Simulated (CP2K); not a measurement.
# CH4B2ClF (SMILES CB(F)BCl), step by step

Wanted: a geometry optimisation (GFN2-xTB), then a structure relaxation, then a band of images between two shapes (GFN2-xTB) of CH4B2ClF. 

The calculation is run with CP2K 2026.2.

5 further runs of the same task are left out: 1 that didn't finish, 4 set aside as unsound or not needed.

**1. Starting point**

CH4B2ClF has 9 atoms, charge 0, and is taken as a singlet. SMILES: `CB(F)BCl`. The coordinates come from a GFN2-xTB relaxation. This is one conformer, not always the lowest. The run starts from this shape.

Bond lengths: C1–B2 1.582 Å, B2–F3 1.329 Å, B2–B4 1.711 Å, B4–Cl5 1.693 Å, C1–H6 1.089 Å, C1–H7 1.089 Å, C1–H8 1.087 Å, B4–H9 1.180 Å. Some angles: C1–B2–F3 116.0°, C1–B2–B4 123.4°, F3–B2–B4 120.6°, B2–B4–Cl5 122.4°, B2–C1–H6 110.7°, B2–C1–H7 110.7°, B2–C1–H8 113.3°, B2–B4–H9 122.6°, Cl5–B4–H9 114.9°, H6–C1–H7 105.5°.

**2. A geometry optimisation at GFN2-xTB (run 1)**

Input file qs.inp:

```
&GLOBAL
  PROJECT qs
  RUN_TYPE GEO_OPT
  PRINT_LEVEL LOW
&END GLOBAL

&MOTION
  &GEO_OPT
    OPTIMIZER BFGS
    MAX_ITER 100
    MAX_FORCE 4.5E-04
    RMS_FORCE 3.0E-04
  &END GEO_OPT
  &PRINT
    &TRAJECTORY
      &EACH
        GEO_OPT 1
      &END EACH
    &END TRAJECTORY
    &FORCES ON
      &EACH
        GEO_OPT 1
      &END EACH
    &END FORCES
    &RESTART OFF
    &END RESTART
    &RESTART_HISTORY OFF
    &END RESTART_HISTORY
  &END PRINT
&END MOTION

&FORCE_EVAL
  METHOD QUICKSTEP
  &DFT
    CHARGE 0
    MULTIPLICITY 1
    ! Quickstep
    &QS
      METHOD XTB
      EPS_DEFAULT 1.0E-10
      &XTB
        GFN_TYPE TBLITE
        &TBLITE
          METHOD GFN2
        &END TBLITE
        CHECK_ATOMIC_CHARGES F
      &END XTB
    &END QS
    ! isolated system
    &POISSON
      PERIODIC NONE
      POISSON_SOLVER ANALYTIC
    &END POISSON
    &SCF
      SCF_GUESS ATOMIC
      EPS_SCF 1.0E-07
      MAX_SCF 150
      ADDED_MOS 8
      &DIAGONALIZATION
        ALGORITHM STANDARD
      &END DIAGONALIZATION
      &MIXING
        METHOD DIRECT_P_MIXING
        ALPHA 0.4
      &END MIXING
    &END SCF
    &PRINT
      &MOMENTS
        PERIODIC F
        REFERENCE COM
        MAX_MOMENT 1
      &END MOMENTS
      &MULLIKEN OFF
      &END MULLIKEN
      &HIRSHFELD OFF
      &END HIRSHFELD
    &END PRINT
  &END DFT
  &SUBSYS
    ! box in angstrom
    &CELL
      ABC [angstrom] 13 9.7 11.2
      PERIODIC NONE
    &END CELL
    &COORD
      C      7.963840     4.999950     6.299295
      B      6.860910     5.357510     5.222305
      F      7.311000     5.716770     4.024715
      B      5.180320     5.298140     5.538285
      Cl     4.020960     5.658930     4.357925
      H      7.868250     5.639710     7.175285
      H      7.830400     3.983230     6.664985
      H      8.979040     5.093380     5.922465
      H      4.741570     5.001880     6.592655
    &END COORD
  &END SUBSYS
&END FORCE_EVAL
```

Command:

```console
OMP_NUM_THREADS=1 cp2k.psmp -i qs.inp -o qs.out
```

The log of the run, cut to the lines that bear on the results:

```text
CP2K| version string:                                       CP2K version 2026.2
[...]
 GLOBAL| Method name                                                        CP2K
[...]
 GLOBAL| Run type                                                        GEO_OPT
[...]
                             - Atoms:                                          9
[...]
                             - Spherical basis functions:                     29
[...]
 Number of electrons:                                                         28
[...]
  *** SCF run converged in    19 steps ***
[...]
 ENERGY| Total FORCE_EVAL ( QS ) energy [hartree]            -15.975806187795312
[...]
 OPT| Step number                                                              0
[...]
 OPT| Total energy [hartree]                                      -15.9758061878
[...]
 OPT| Step number                                                              1
[...]
 OPT| Total energy [hartree]                                      -15.9758065361
[...]
 ***                    GEOMETRY OPTIMIZATION COMPLETED                      ***
[...]
  *** SCF run converged in     1 steps ***
[...]
  Fermi energy:                                                -0.33924827838046
[...]
 TB_DIPOLE| Moment [Debye]          0.58777033      -0.61555534       2.00798730
 TB_DIPOLE| Derivative [a.u.]       0.00000000       0.00000000       0.00000000
 ENERGY| Total FORCE_EVAL ( QS ) energy [hartree]            -15.975806536145624
[...]
```

It took 0.32 s on 1 thread of Arm Neoverse V1, shared host.

[end of part 1 of 3]
